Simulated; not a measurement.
C₂H₅GeN, SMILES [CH3][GeH2][C]#N, a geometry optimisation

With the program's Python interface.

Typed at the interpreter:
```pycon
>>> from dataclasses import dataclass
>>> import itertools
>>> import dft as az
>>> from ase.data import atomic_numbers, covalent_radii
>>> import numpy as np
>>> import pandas as pd
>>> @dataclass(frozen=True)
... class Options:
...     basis_set: str = "def2-SVP"
...     xc: str = "pbe0"
...     dispersion: str = "d4"
...
>>> opts = Options()
>>> GEOMETRY = """
... C    -0.63440    0.79740   -0.71500
... Ge   -0.10170   -0.37070    0.67720
... C     1.55340   -1.09890    0.20210
... N     2.68920   -1.53720   -0.07030
... H     0.06000    1.65280   -0.85990
... H    -1.66950    1.28770   -0.45830
... H    -0.74380    0.28690   -1.67790
... H    -1.09430   -1.49340    0.83120
... H     0.02960    0.42910    2.05380
... """
>>> mol = az.Crystal.molecule()
>>> for line in GEOMETRY.strip().splitlines():
...     symbol, *xyz = line.split()
...     mol = mol.atom(symbol, [float(v) for v in xyz])
...
>>> setup = (
...     mol.calculation()
...     .basis(gaussian=opts.basis_set)
...     .functional(opts.xc, dispersion=opts.dispersion)
... )
>>> symbols = [site.symbol for site in mol.cartesian_sites]
>>> start = np.array([site.position_ang for site in mol.cartesian_sites], dtype=float)
>>> def progress(event):
...     if event["event"] == "relax_step":
...         row = event["data"]
...         print(f"step {row['step']:3d}  E = {row['lagrangian_ev']:.6f} eV  largest force component {row['allowed_force_max_ev_ang']:.4f} eV/A")
...
>>> report = setup.relax(force_tolerance=0.005, max_steps=100).session().plan().execute(on_event=progress).report
step   1  E = -60141.438464 eV  largest force component 8.8455 eV/A
step   2  E = -60142.031771 eV  largest force component 0.6586 eV/A
step   3  E = -60142.050295 eV  largest force component 0.1158 eV/A
step   4  E = -60142.052306 eV  largest force component 0.0400 eV/A
step   5  E = -60142.052465 eV  largest force component 0.0044 eV/A
>>> end = np.array(report["positions_ang"])
>>> for key in ("converged", "free_energy_ev", "reference_energy_ev", "n_frozen", "n_occupied", "n_virtual"):
...     print(f"{key:22s} {report[key]}")
...
converged              True
free_energy_ev         -60142.05249019483
reference_energy_ev    -60141.91946835108
n_frozen               0
n_occupied             [28, 28]
n_virtual              [71, 71]
>>> radius = [covalent_radii[atomic_numbers[s]] for s in symbols]
>>> span = lambda where, i, j: np.linalg.norm(where[i] - where[j])
>>> bonded = [(i, j) for i, j in itertools.combinations(range(len(symbols)), 2) if min(span(start, i, j), span(end, i, j)) < 1.2 * (radius[i] + radius[j])]
>>> print("pair        before    after (A)")
pair        before    after (A)
>>> for i, j in bonded:
...     print(f"{symbols[i]}{i}-{symbols[j]}{j}".ljust(10), f"{span(start, i, j):8.4f} {span(end, i, j):8.4f}")
...
C0-Ge1       1.8938   1.9413
C0-H4        1.1113   1.0988
C0-H5        1.1738   1.0993
C0-H6        1.0953   1.0988
Ge1-C2       1.8696   1.9327
Ge1-H7       1.5065   1.5345
Ge1-H8       1.5975   1.5345
C2-N3        1.2475   1.1596
>>> charges = report["charge_distribution"]
>>> table = pd.DataFrame({"atom": symbols, "mulliken": charges["mulliken_charges_e"], "lowdin": charges["lowdin_charges_e"]})
>>> table.round(3)
  atom  mulliken  lowdin
0    C    -0.310  -0.057
1   Ge     0.407   0.198
2    C    -0.229  -0.266
3    N    -0.062   0.098
4    H     0.094   0.032
5    H     0.085   0.029
6    H     0.094   0.032
7    H    -0.040  -0.033
8    H    -0.040  -0.033
>>> print("dipole (e A):", np.round(charges["dipole_moment_e_ang"], 4) + 0.0)
dipole (e A): [-0.7524  0.4121  0.0588]
```

Notes:
- These settings explore the input space; basis and method may be short of convergence.
- The end point is the stationary point reached from this start; no frequency run checks that it is a minimum, and the basis set is modest.
- The Löwdin charges here are taken after orthogonalising the functions within each atom; they differ from plain Löwdin charges, and their signs can be unphysical.
- Total less reference energy is the dispersion correction.
- Timing: 24 s on 1 thread of Arm Neoverse V2, on a shared host, peak memory 0.33 GiB.

(Lines on the test bed's own set-up are left out of the output.)
